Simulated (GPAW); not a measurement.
# MoSe (P3m1) in GPAW: convergence with smearing function

Aim: find how far smearing function must go before the results for MoSe settle, at PBE. This setting moves, with any that are tied to it; all else stays.

Everything below comes from runs of GPAW 26.7.0. Logs are shortened: lines on timing, memory, paths and dates and some standing lists are left out, and cuts for length are marked. The log counts tension as positive stress, the text compression.

### Step 1. The crystal as given

Symmetry: P3m1, No. 156, trigonal system. Conventional cell: a = 3.471 Å, b = 3.471 Å, c = 4.373 Å, α = 90.00°, β = 90.00°, γ = 120.00°. Mo (site symmetry 3m) is surrounded by 3 Se at 2.04 Å. Around Se (site symmetry 3m) lie 3 Mo at 2.04 Å.

The cell was built by a generator and needn't be a form met in nature.

### Step 2. With smearing function fermi-dirac

Input file run.py:

```python
from ase.dft.bandgap import bandgap
from ase.io import read, write
from ase.units import GPa
from gpaw import GPAW, PW

atoms = read('POSCAR')

calc = GPAW(mode=PW(600),
            xc='PBE',
            kpts={'size': (7, 7, 5), 'gamma': True},
            occupations={'name': 'fermi-dirac', 'width': 0.1},
            nbands=20,
            convergence={'density': 1e-05, 'energy': 1e-05},
            maxiter=100,
            txt='gpaw.txt')
atoms.calc = calc
energy = atoms.get_potential_energy()
forces = atoms.get_forces()
stress = atoms.get_stress()
calc.write('gs.gpw')
write('result.traj', atoms)
print(f'Energy: {energy:.6f} eV')
print('Forces (eV/A):')
print(forces.round(4))
print('Stress (GPa):', (stress / GPa).round(3))
print('Fermi level:', round(calc.get_fermi_level(), 4), 'eV')
print(f'Gap: {bandgap(calc)[0]:.4f} eV, direct: {bandgap(calc, direct=True)[0]:.4f} eV')
```

Input file POSCAR:

```
MoSe
1.0
    3.4706685925      0.0000000000      0.0000000000
   -1.7353342963      3.0056871692      0.0000000000
    0.0000000000      0.0000000000      4.3727953400
Mo Se
1 1
Direct
    0.6666666700      0.3333333300      0.0254445500
    0.3333333367      0.6666666633      0.1184304700
```

Potentials or basis: GPAW PAW data sets (gpaw-data 1.2.1), pw.

On the command line:

```
OMP_NUM_THREADS=1 python run.py
```

It took 17 s on 1 thread of Arm Neoverse V1, shared host; peak memory 0.16 GiB.

The run converged. Its results:

* Free energy: -8.3396 eV
* Pressure: 68.6 GPa
* Largest force: 6.219 eV/Å
* Band gap on the k mesh: none (metal or under the smearing width)

### Step 3. With smearing function gaussian

run.py: that of step 2 with these lines changed.

```diff
@@ -10,3 +10,3 @@
             kpts={'size': (7, 7, 5), 'gamma': True},
-            occupations={'name': 'fermi-dirac', 'width': 0.1},
+            occupations={'name': 'methfessel-paxton', 'order': 0, 'width': 0.1},
             nbands=20,
```

POSCAR is that of step 2.

Potentials or basis: GPAW PAW data sets (gpaw-data 1.2.1), pw.

On the command line:

```
OMP_NUM_THREADS=1 python run.py
```

It took 16 s on 1 thread of Arm Neoverse V1, shared host; peak memory 0.16 GiB.

It converged, with:

```
Free energy            : -8.2836 eV
Pressure               : 68.2 GPa
Largest force          : 6.149 eV/Å
Band gap on the k mesh : none (metal or under the smearing width)
```

### Step 4. With smearing function marzari-vanderbilt

run.py: that of step 3 with these lines changed.

```diff
@@ -10,3 +10,3 @@
             kpts={'size': (7, 7, 5), 'gamma': True},
-            occupations={'name': 'methfessel-paxton', 'order': 0, 'width': 0.1},
+            occupations={'name': 'marzari-vanderbilt', 'width': 0.1},
             nbands=20,
```

POSCAR is that of step 3.

On the command line:

```
OMP_NUM_THREADS=1 python run.py
```

Wall time 16 s (1 thread of Arm Neoverse V1, shared host); peak memory 0.16 GiB.

The run converged. Its results:

| Item | Value |
| --- | --- |
| Free energy | -8.2696 eV |
| Pressure | 68.1 GPa |
| Largest force | 6.103 eV/Å |
| Band gap on the k mesh | none (metal or under the smearing width) |

### Step 5. With smearing function methfessel-paxton

run.py: that of step 4 with these lines changed.

```diff
@@ -10,3 +10,3 @@
             kpts={'size': (7, 7, 5), 'gamma': True},
-            occupations={'name': 'marzari-vanderbilt', 'width': 0.1},
+            occupations={'name': 'methfessel-paxton', 'width': 0.1, 'order': 1},
             nbands=20,
```

POSCAR is that of step 4.

On the command line:

```
OMP_NUM_THREADS=1 python run.py
```

Wall time 17 s (1 thread of Arm Neoverse V1, shared host); peak memory 0.16 GiB.

Results (log left out):

* Free energy: -8.2706 eV
* Pressure: 68.1 GPa
* Largest force: 6.119 eV/Å
* Band gap on the k mesh: none (metal or under the smearing width)

### Step 6. With smearing function tetrahedron-method

run.py: that of step 5 with these lines changed.

```diff
@@ -10,3 +10,3 @@
             kpts={'size': (7, 7, 5), 'gamma': True},
-            occupations={'name': 'methfessel-paxton', 'width': 0.1, 'order': 1},
+            occupations={'name': 'tetrahedron-method'},
             nbands=20,
```

POSCAR is that of step 5.

Potentials or basis: GPAW PAW data sets (gpaw-data 1.2.1), pw.

On the command line:

```
OMP_NUM_THREADS=1 python run.py
```

It took 17 s on 1 thread of Arm Neoverse V1, shared host; peak memory 0.16 GiB.

Results (log left out):

| Property | Result |
| --- | --- |
| Free energy | -8.2521 eV |
| Pressure | 68.3 GPa |
| Largest force | 6.397 eV/Å |
| Band gap on the k mesh | none (metal or under the smearing width) |

### Step 7. With smearing function improved-tetrahedron-method

run.py: that of step 6 with these lines changed.

```diff
@@ -10,3 +10,3 @@
             kpts={'size': (7, 7, 5), 'gamma': True},
-            occupations={'name': 'tetrahedron-method'},
+            occupations={'name': 'improved-tetrahedron-method'},
             nbands=20,
```

POSCAR is that of step 6.

Potentials or basis: GPAW PAW data sets (gpaw-data 1.2.1), pw.

On the command line:

```
OMP_NUM_THREADS=1 python run.py
```

gpaw.txt:

```text
__  _  _
 | _ |_)|_||  |
 |__||  | ||/\| - 26.7.0

Input parameters:
  mode=PW(ecut=600.0),
  convergence={'density': 1e-05, 'energy': 1e-05},
  kpts=MonkhorstPack(size=(7, 7, 5), gamma=True),
  maxiter=100,
  nbands=20,
  occupations=Occupations(name='improved-tetrahedron-method'),
  xc=XC(name='PBE')

Diagonalizing LCAO Hamiltonian
Converting LCAO to pw mode

        Se

           Mo

Atoms  # Å, Bohr magnetons
|   | symbol |        x |        y |        z |    initial magnetic moments |
|---|--------|----------|----------|----------|-----------------------------|
| 0 |     Mo | 1.735334 | 1.001896 | 0.111264 | ( 0.0000,  0.0000,  0.0000) |
| 1 |     Se | 0.000000 | 2.003791 | 0.517872 | ( 0.0000,  0.0000,  0.0000) |

Unit cell  # Å
| periodic |         x |        y |        z |  lengths |     angles |
|----------|-----------|----------|----------|----------|------------|
|      yes |  3.470669 | 0.000000 | 0.000000 | 3.470669 |  90.000000 |
|      yes | -1.735334 | 3.005687 | 0.000000 | 3.470669 |  90.000000 |
|      yes |  0.000000 | 0.000000 | 4.372795 | 4.372795 | 120.000000 |

Number of symmetries: 6
Symmetry operations  # r_c * U_cc + t_c -> r_c
|   | kind |            matrix            |
|---|------|------------------------------|
| 0 |  σ   |  1, 1, 0,  0,-1, 0,  0, 0, 1 |
| 1 |  E   |  1, 0, 0,  0, 1, 0,  0, 0, 1 |
| 2 |  C3  |  0, 1, 0, -1,-1, 0,  0, 0, 1 |
| 3 |  σ   |  0,-1, 0, -1, 0, 0,  0, 0, 1 |
| 4 |  σ   | -1, 0, 0,  1, 1, 0,  0, 0, 1 |
| 5 |  C3  | -1,-1, 0,  1, 0, 0,  0, 0, 1 |

BZ-sampling:
  Number of BZ points: 245
  Number of IBZ points: 32

  Monkhorst-Pack size: [7, 7, 5]
  Monkhorst-Pack shift: [0, 0, 0]

K-points  # in reciprocal-cell coordinates
|     |                                coordinates |     weight |
|-----|--------------------------------------------|------------|
|   0 | (  0.00000000,   0.00000000,   0.00000000) | 0.00408163 |
|   1 | (  0.00000000,   0.00000000,   0.20000000) | 0.00816327 |
|   2 | (  0.00000000,   0.00000000,   0.40000000) | 0.00816327 |
|   3 | (  0.14285714,   0.00000000,  -0.40000000) | 0.02448980 |
|   4 | (  0.14285714,   0.00000000,  -0.20000000) | 0.02448980 |
|   5 | (  0.14285714,   0.00000000,   0.00000000) | 0.02448980 |
|   6 | (  0.14285714,   0.00000000,   0.20000000) | 0.02448980 |
|   7 | (  0.14285714,   0.00000000,   0.40000000) | 0.02448980 |
|   8 | (  0.28571429,  -0.14285714,   0.00000000) | 0.02448980 |
|   9 | (  0.28571429,  -0.14285714,   0.20000000) | 0.04897959 |
| ... |                                            |            |
|  31 | (  0.42857143,   0.42857143,   0.40000000) | 0.04897959 |

Plane wave coefficients: 1540
Cutoff: 600.0 eV

Spin-components: 1 (collinear spins)
Bands:           20
Projectors:      11
Spin-degeneracy: 2
Datatype:        complex128

Parallelization:
  kpt:    1
  domain: 1
  band:   1

Density:
  Valence electrons: 20.0
  Components: 1
  Grid points: [20 20 25]
  Charge: 0.0  # |e|

Potential:
  Grid points: [20 20 25]

species:
  Mo:
    name:    Molybdenum
    Z:       42.0
    valence: 14
    core:    28
    charge:  0.0  # [|e|]
    compensation charges:
      type: gauss
      rc: 0.38  # [Å]
      lmax: 2
    cutoffs:
      filter: 2.16  # [Å]
      core: 1.42  # [Å]
    projectors
    | kind |    occ | energy [eV] | rcut [Å] |
    |------|--------|-------------|----------|
    |   4s |  2.000 |     -64.307 |    1.238 |
    |   5s |  1.000 |      -4.084 |    1.238 |
    |   4p |  6.000 |     -38.491 |    1.296 |
    |   5p |  0.000 |      -1.044 |    1.296 |
    |   4d |  5.000 |      -3.754 |    1.296 |
    |    d |        |      23.458 |    1.296 |

    Using partial waves for Mo as LCAO basis

  Se:
    name:    Selenium
    Z:       34.0
    valence: 6
    core:    28
    charge:  0.0  # [|e|]
    compensation charges:
      type: gauss
      rc: 0.27  # [Å]
      lmax: 2
    cutoffs:
      filter: 1.77  # [Å]
      core: 2.67  # [Å]
    projectors
    | kind |    occ | energy [eV] | rcut [Å] |
    |------|--------|-------------|----------|
    |   4s |  2.000 |     -17.277 |    0.847 |
    |   4p |  4.000 |      -6.512 |    1.005 |
    |    s |        |       9.935 |    0.847 |
    |    p |        |      20.699 |    1.005 |
    |    d |        |       0.000 |    0.847 |

    Using partial waves for Se as LCAO basis

Reference energy: -176237.604762  # eV

eigensolver:
  PPCG
  Converge bands: occupied
  niter=2

density mixing:
  MSR1-Mixer
  Pratt-step length: 0.05
  Maximum mixing coefficient: 0.75
  Old densities: 10
  SVD Regularization: 0.005
  Good broyden scale: 1.0
  Trust region scale: 1.0
  Backstep threshold: 4.0
  History deletion threshold: 6.0
  Fourier metric: weight=20.0, sigma=0.015

occupation numbers:
  TetrahedronMethod(rcell=[[0.288128921949208, 0.16635131065469053, 0.0], [0.0, 0.3327026212997949, 0.0], [0.0, 0.0, 0.22868666888032316]], size=[7, 7, 5], bz2ibzmap=[31, 30, 29, 30, 31, 28, 27, 26, 27, 28, 31, 30, 29, 30, 31, 25, 24, 23, 22, 21, 20, 19, 18, 17, 16, 16, 17, 18, 19, 20, 21, 22, 23, 24, 25, 28, 27, 26, 27, 28, 28, 27, 26, 27, 28, 20, 19, 18, 17, 16, 15, 14, 13, 12, 11, 10, 9, 8, 9, 10, 11, 12, 13, 14, 15, 16, 17, 18, 19, 20, 31, 30, 29, 30, 31, 16, 17, 18, 19, 20, 10, 9, 8, 9, 10, 7, 6, 5, 4, 3, 3, 4, 5, 6, 7, 10, 9, 8, 9, 10, 20, 19, 18, 17, 16, 21, 22, 23, 24, 25, 11, 12, 13, 14, 15, 3, 4, 5, 6, 7, 2, 1, 0, 1, 2, 7, 6, 5, 4, 3, 15, 14, 13, 12, 11, 25, 24, 23, 22, 21, 16, 17, 18, 19, 20, 10, 9, 8, 9, 10, 7, 6, 5, 4, 3, 3, 4, 5, 6, 7, 10, 9, 8, 9, 10, 20, 19, 18, 17, 16, 31, 30, 29, 30, 31, 20, 19, 18, 17, 16, 15, 14, 13, 12, 11, 10, 9, 8, 9, 10, 11, 12, 13, 14, 15, 16, 17, 18, 19, 20, 28, 27, 26, 27, 28, 28, 27, 26, 27, 28, 25, 24, 23, 22, 21, 20, 19, 18, 17, 16, 16, 17, 18, 19, 20, 21, 22, 23, 24, 25, 31, 30, 29, 30, 31, 28, 27, 26, 27, 28, 31, 30, 29, 30, 31], parallel_layout=<1x1x1>)

poisson solver:
  ecut: 4800.0  # eV

xc functional:
  name: PBE with 2 nearest neighbor stencil

convergence criteria:
- Maximum integral of absolute [dens]ity change: 1e-05 electrons / valence electron
- Maximum [total energy] change in last 3 cyles: 1e-05 eV / valence electron
- Maximum integral of absolute [eigenst]ate change: 4e-08 eV^2 / valence electron
maximum number of iterations: 100

SCF iterations
|iter     | |      energy | eigst |  dens |
|---------|-|-------------|-------|-------|
|iter:   1| |   -8.673180 | +0.57 |       |
|iter:   2| |   -8.576758 | -1.56 | -1.16 |
|iter:   3| |   -8.261286 | -1.52 | -1.21 |
|iter:   4| |   -8.268319 | -2.67 | -1.75 |
|iter:   5| |   -8.271341 | -3.34 | -2.17 |
|iter:   6| |   -8.271237 | -4.39 | -2.53 |
|iter:   7| |   -8.271395c| -4.91 | -2.93 |
|iter:   8| |   -8.271366c| -6.37 | -3.71 |
|iter:   9| |   -8.271372c| -7.31 | -4.19 |
|iter:  10| |   -8.271372c| -7.84c| -4.75 |
|iter:  11| |   -8.271372c| -8.42c| -5.24c|

Converged in 11 steps
Energy contributions relative to reference atoms: (reference = -176237.604762)

Energy contributions:
  Kinetic:          79.520710
  Coulomb:         -66.278890
  Zero:             -0.759088
  External:          0.000000
  Xc:              -20.754104
  Entropy:           0.000000
  Spinorbit:         0.000000
  ----------------------------
  Free energy:      -8.271372
  Extrapolated:     -8.271372

dipole moment: (0.621910, -0.359045, -20.260480)  # |e|*Ang

Fermi level: 7.017
Eigenvalues  # (at kpt = [0.000, 0.000, 0.000])
| band index |      eig [eV] | occ [0-2] |
|------------|---------------|-----------|
|          0 |       -53.097 |     2.000 |
|          1 |       -27.771 |     2.000 |
|          2 |       -27.771 |     2.000 |
|          3 |       -27.073 |     2.000 |
|          4 |        -8.356 |     2.000 |
|          5 |         0.634 |     2.000 |
[... 9 lines left out ...]
|         15 |        18.747 |     0.000 |
|         16 |        18.747 |     0.000 |
|        ... |               |           |
|         19 |        22.150 |     0.000 |

No gap
No difference between direct/indirect transitions

Forces  # eV/Ang
|        x |       y |        z |
|----------|---------|----------|
| -0.00000 | 0.00000 | -6.33773 |  # Mo   0
|  0.00000 | 0.00000 |  6.33767 |  # Se   1

Stress tensor  # eV/Ang^3
|         x |         y |         z |
|-----------|-----------|-----------|
| -0.629334 | -0.000000 |  0.000000 |
| -0.000000 | -0.629334 |  0.000000 |
|  0.000000 |  0.000000 | -0.015401 |

# Writing to gs.gpw (mode='')
```

stdout:

```text
Energy: -8.271372 eV
Forces (eV/A):
[[-0.      0.     -6.3377]
 [ 0.      0.      6.3377]]
Stress (GPa): [-100.83  -100.83    -2.467    0.       0.      -0.   ]
Fermi level: 7.0166 eV
Gap: 0.0000 eV, direct: 0.0000 eV
```

It took 17 s on 1 thread of Arm Neoverse V1, shared host; peak memory 0.16 GiB.

What came out:

| Item | Value |
| --- | --- |
| Free energy | -8.2714 eV |
| Pressure | 68.0 GPa |
| Largest force | 6.338 eV/Å |
| Band gap on the k mesh | none (metal or under the smearing width) |

### Step 8. With smearing function fixed

run.py: that of step 7 with these lines changed.

```diff
@@ -10,3 +10,3 @@
             kpts={'size': (7, 7, 5), 'gamma': True},
-            occupations={'name': 'improved-tetrahedron-method'},
+            occupations={'width': 0.0},
             nbands=20,
```

POSCAR is that of step 7.

On the command line:

```
OMP_NUM_THREADS=1 python run.py
```

Run time: 91 s. Hardware: 1 thread of Arm Neoverse V1, shared host; peak memory 0.16 GiB.

No converged result was reached.

### Step 9. Summary

```csv
smearing function,"energy less the tightest run, at zero smearing (meV/atom)",pressure (GPa),largest force (eV/Å),SCF cycles,CPU time (s),peak memory (GiB)
fermi-dirac,-4.28,68.62,6.219,11,17,0.16
gaussian,0.27,68.19,6.149,11,16,0.16
marzari-vanderbilt,0.89,68.08,6.103,11,16,0.16
methfessel-paxton,1.17,68.08,6.119,11,17,0.16
tetrahedron-method,9.62,68.26,6.397,11,17,0.16
improved-tetrahedron-method,0.00,68.04,6.338,11,17,0.16
fixed,not converged,-,-,-,-,-
```

Not settled before the last step: the energy (to 1 meV/atom), the pressure (to 0.1 GPa), the largest force (to 0.005 eV/Å). Narrower smearing needs a denser k mesh, so at a fixed mesh the narrowest width isn't the most accurate. The tightest run that finished is the yardstick and may itself not be fully converged.

Caveats: the pressure on the cell as given is tens of GPa; this functional lacks dispersion, which binds the layers, so the pressure and a relaxed spacing across them are unreliable; forces of over 1 eV/Å show positions far from the minimum, so gaps and moduli don't describe the material at rest.
